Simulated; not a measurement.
# Na4SeS: the cost of one run

All numbers below are computed with an electronic-structure code (DFT PBE, scalar-relativistic, plane waves, PAW).

2 further runs of the same task are left out: 2 set aside as unsound or not needed.

## Step 1: Starting point

The cell holds 18 atoms (Na12S3Se3): a = 7.954 Å, b = 8.338 Å, c = 7.671 Å, α = 92.23°, β = 86.66°, γ = 91.26°.

It is the last frame of an earlier stage of the same melt, run at 1580 K.

Its coordinates follow in the input file.

## Step 2: Langevin stage at 880 K

One k point, a Fermi-Dirac width of 0.076 eV and a fixed cell.

File input.yaml:

```yaml
crystal:
  lattice:
    - [7.950329, -0.087089, 0.22677]
    - [-0.087089, 8.336206, -0.154236]
    - [0.22677, -0.154236, 7.665679]
  atoms:
    - { symbol: Na, position: [0.6290746312, 0.2174533929, 0.031240356] }
    - { symbol: Na, position: [0.6682644155, 0.8239630678, 0.0651314597] }
    - { symbol: Na, position: [0.3112337007, 0.5234546375, 0.6693630141] }
    - { symbol: Na, position: [0.9953787222, 0.7078084234, 0.8103972903] }
    - { symbol: Na, position: [0.2110348664, 0.681958392, 0.1862306415] }
    - { symbol: Na, position: [0.0029943317, 0.2753072377, 0.3008258375] }
    - { symbol: Na, position: [0.6187488707, 0.5835371856, 0.536764373] }
    - { symbol: Na, position: [0.3406751239, 0.1809373103, 0.1932336727] }
    - { symbol: Na, position: [0.7049031966, 0.0471504347, 0.6964330185] }
    - { symbol: Na, position: [0.3605797649, 0.122119034, 0.6222408248] }
    - { symbol: Na, position: [0.9805987891, 0.9256382799, 0.4947532616] }
    - { symbol: Na, position: [0.996488578, 0.2845324501, 0.6353870231] }
    - { symbol: Se, position: [0.4622631093, 0.8287089219, 0.7898554094] }
    - { symbol: Se, position: [0.9306406392, 0.0914279881, 0.8890913619] }
    - { symbol: Se, position: [0.2011969538, 0.3722862454, 0.9606077723] }
    - { symbol: S, position: [0.2806407316, 0.9170128076, 0.3519915211] }
    - { symbol: S, position: [0.6458038234, 0.2506796324, 0.4637417887] }
    - { symbol: S, position: [0.0095915367, 0.5597863215, 0.5081083064] }
  symmetry: { detect: false }
basis:
  ecutwfc: 420
  xc_grid: 1
kpoints:
  mp_grid: { grid: [1, 1, 1], shift: [0.0, 0.0, 0.0] }
hamiltonian:
  xc: pbe
scf:
  occupations: { method: fermi_dirac, width: 0.0758 }
  lower_state_search: "off"
  convergence: { dr2_threshold: 1.0e-05 }
output:
  forces: true
  stress: true
md:
  timestep: 3.0
  n_steps: 200
  ensemble: nvt_langevin
  friction: 0.015
  temperature: 880.0
  initial_velocities: maxwell_boltzmann
  seed: 93752
```

Command:

```bash
dft run input.yaml --threads 2 --pin off --max-ram 5120MiB --backend cpu --events-out ev --progress --plain --runs-dir out
```

What time and memory should one allow on 2 threads of Arm Neoverse V1, shared host?

About 4.9 min, with a peak of 0.54 GiB.
